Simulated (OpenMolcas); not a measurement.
# A workflow on Cl

Aim: a series of 9 runs (ROHF/cc-pVTZ, CASSCF(7,4)/cc-pVTZ, CASPT2(7,4)/cc-pVTZ, CASPT2[IPEA 0](7,4)/cc-pVTZ, SC-NEVPT2(7,4)/cc-pVTZ, PC-NEVPT2(7,4)/cc-pVTZ, MC-PDFT[tPBE](7,4)/cc-pVTZ, MC-PDFT[ftPBE](7,4)/cc-pVTZ, and more) of Cl. 

The results are computed with OpenMolcas 26.06.

**1. The energy at ROHF/cc-pVTZ (run 1)**

Contents of step1.input:

```
* Cl Hartree-Fock
&GATEWAY
BasLib
$CurrDir
Coord
1
angstrom
Cl       0.000000       0.000000       0.000000
Basis
cc-pVTZ
Group
NoSym
&SEWARD
&SCF
UHF
Spin
2
PrOrbitals
0
&RASSCF
FileOrb
$Project.UnaOrb
Spin
2
Nactel
1 0 0
Inactive
8
Ras2
1
OutOrbitals
Canonical
OrbListing
NoCore
```

The basis set cc-pVTZ is read from a file made from the Basis Set Exchange's data (not shown).

Launch:

```bash
export MOLCAS_MEM=1860
pymolcas step1.input > step1.log
```

What it wrote:

```text
--- Start Module: gateway ---
[...]
--- Stop Module: gateway /rc=_RC_ALL_IS_WELL_ ---
[...]
      Basis functions           34
[...]
--- Start Module: scf ---
[...]
       Convergence after   8 Iterations
[...]
::    Total SCF energy                               -459.4854339164
[...]
      Total spin, S                                     0.5046389669
[...]
--- Stop Module: scf /rc=_RC_ALL_IS_WELL_ ---
--- Start Module: rasscf ---
[...]
      Number of active orbitals                  1
[...]
      Spin quantum number                      0.5
[...]
      Active orbitals                            1
[...]
      Number of CSFs                             1
[...]
      Number of root(s) required                 1
[...]
      Convergence after  7 iterations
[...]
      printout of CI-coefficients larger than  0.05 for root  1
      energy=    -459.479837
      conf/sym  1     Coeff  Weight
             1  u   1.00000 1.00000
      Natural orbitals and occupation numbers for root  1
      sym 1:   1.000000
      ************************************************************************************************************************
      *                                                    Final results                                                     *
[...]
::    RASSCF root number  1 Total energy:   -459.47983658
[...]
      Total electronic charge=   17.000000
      Total            charge=   -0.000000
[...]
      Dipole Moment (debye):
      Origin of the operator (angstrom)=    0.0000    0.0000    0.0000
                   X= -1.0207E-14               Y= -4.4158E-15               Z=  1.3526E-14           Total=  1.7511E-14
      Quadrupole Moment (debye*angstrom):
[...]
--- Stop Module: rasscf /rc=_RC_ALL_IS_WELL_ ---
[...]
```

Wall time 1.5 s (1 thread of Intel Xeon 6975P-C (Granite Rapids), shared host); peak memory 0.37 GiB.

**2. The Cl atom: a single-point energy at CASSCF(7,4)/cc-pVTZ (run 2)**

Contents of step2.inp:

```
* Cl CASSCF

&gateway
  baslib = $CurrDir
  coord
  1
  angstrom
  Cl       0.000000       0.000000       0.000000
  basis = cc-pVTZ
  group = NoSym

&seward

&rasscf
  fileorb = $CurrDir/step1.RasOrb
  spin = 2
  nactel = 7 0 0
  inactive = 5
  ras2 = 4
  orblisting = NoCore
```

The basis set cc-pVTZ is read from a file made from the Basis Set Exchange's data (not shown).

Run the same way, it converges to -459.47984 Eh (log not shown).

Runs 3 to 8 aren't shown in full; the table further down has their settings and results.

**3. The Cl atom: the energy at MRCI(7,4)/cc-pVTZ (run 9)**

Contents of step9.input:

```
&GATEWAY
 BasLib = $CurrDir
 Coord
 1
 angstrom
 Cl       0.000000       0.000000       0.000000
 Basis = cc-pVTZ
 Group = NoSym

&SEWARD

&RASSCF
 FileOrb = $CurrDir/step2.RasOrb
 Spin = 2
 Nactel = 7 0 0
 Inactive = 5
 Ras2 = 4
 OrbListing = NoCore

&MOTRA
 LumOrb
 Frozen = 5

&GUGA
 Electrons = 7
 Spin = 2
 Inactive = 0
 Active = 4
 CIAll = 1

&MRCI
 SDCI
```

The basis set cc-pVTZ is read from a file made from the Basis Set Exchange's data (not shown).

Launch:

```bash
export MOLCAS_MEM=1860
pymolcas step9.input > step9.log
```

What it wrote:

```text
--- Start Module: gateway ---
[...]
--- Stop Module: gateway /rc=_RC_ALL_IS_WELL_ ---
[...]
      Basis functions           34
[...]
      Number of active orbitals                  4
[...]
      Spin quantum number                      0.5
[...]
      Active orbitals                            4
[...]
      Number of CSFs                             4
[...]
      Number of root(s) required                 1
[...]
 ###    WARNING: Problems in orbital optimization.                           ###
 ###############################################################################
  Warning: In symmetry  1, orbital p=   6 has diagonal density matrix element D(p,p) close to two. (2 - D(p,p))=  0.000000E+00
[...]
 ###    WARNING: Problems in orbital optimization.                           ###
 ###############################################################################
  Warning: In symmetry  1, orbital p=   6 has diagonal density matrix element D(p,p) close to two. (2 - D(p,p))=  0.000000E+00
[...]
      Convergence after  4 iterations
[...]
      printout of CI-coefficients larger than  0.05 for root  1
      energy=    -459.479837
      conf/sym  1111     Coeff  Weight
             1  222u   1.00000 1.00000
      Natural orbitals and occupation numbers for root  1
      sym 1:   2.000000   2.000000   2.000000   1.000000
      ************************************************************************************************************************
      *                                                    Final results                                                     *
[...]
::    RASSCF root number  1 Total energy:   -459.47983658
[...]
      Dipole Moment (debye):
      Origin of the operator (angstrom)=    0.0000    0.0000    0.0000
                   X=  2.5883E-15               Y= -7.5374E-16               Z= -2.3768E-15           Total=  3.5940E-15
      Quadrupole Moment (debye*angstrom):
[...]
      *** WARNING: Default frozen orbitals is overwritten by user input.
      *** Default values:   5
[...]
--- Start Module: guga ---
[...]
--- Stop Module: guga /rc=_RC_ALL_IS_WELL_ ---
--- Start Module: mrci ---
[...]
       (But an ACPF correction will be computed)
       USE THE DEFAULT ACPF G-VALUE GFAC=  0.28571428571428570
[...]
                      CI ENERGY:  -459.66012247
[...]
                ACPF CORRECTION:    -0.00887510
[...]
      Total electronic charge=   17.000000
      Total            charge=    0.000000
[...]
     ACPF CORRECTION:     -0.00887510
[...]
  CI State   1     Total energy:   -459.66012247     QDav:     -0.01267472     QACPF:     -0.00887510
[...]
--- Stop Module: mrci /rc=_RC_ALL_IS_WELL_ ---
[...]
```

Wall time 1.4 s (1 thread of Intel Xeon 6975P-C (Granite Rapids), shared host); peak memory 0.37 GiB.

**4. Overview of the runs**

```csv
run,level,active rule,inactive,energy (Eh),dipole moment (D) of the reference,wall time
1,ROHF/cc-pVTZ,–,–,-459.479837,0.00,1.5 s
2,"CASSCF(7,4)/cc-pVTZ",full valence,5,-459.479837,0.00,1.1 s
3,"CASPT2(7,4)/cc-pVTZ",full valence,5,-459.645561,0.00,1.3 s
4,"CASPT2[IPEA 0](7,4)/cc-pVTZ",full valence,5,-459.650282,0.00,1.2 s
5,"SC-NEVPT2(7,4)/cc-pVTZ",full valence,5,-459.625038,0.00,1.2 s
6,"PC-NEVPT2(7,4)/cc-pVTZ",full valence,5,-459.625776,0.00,1.3 s
7,"MC-PDFT[tPBE](7,4)/cc-pVTZ",full valence,5,-459.953804,0.00,1.4 s
8,"MC-PDFT[ftPBE](7,4)/cc-pVTZ",full valence,5,-460.043559,0.00,1.3 s
9,"MRCI(7,4)/cc-pVTZ",full valence,5,-459.660122,0.00,1.4 s
```

**5. Summary of results**

```
                                      quantity          value
                  Cl atom, run 9: total energy  -459.66012 Eh
Cl atom, run 9: dipole moment (CASSCF density)         0.00 D
```

Below the ROHF energy at the same shape and in the same basis (cc-pVTZ): CASSCF(7,4) +0.0 mEh; CASPT2(7,4) -165.7 mEh; CASPT2[IPEA 0](7,4) -170.4 mEh; SC-NEVPT2(7,4) -145.2 mEh; PC-NEVPT2(7,4) -145.9 mEh; MRCI(7,4) -180.3 mEh. Active-space methods hold only the correlation inside their space unless a perturbation or CI step follows. All runs together took 12 s, the longest 1.5 s.
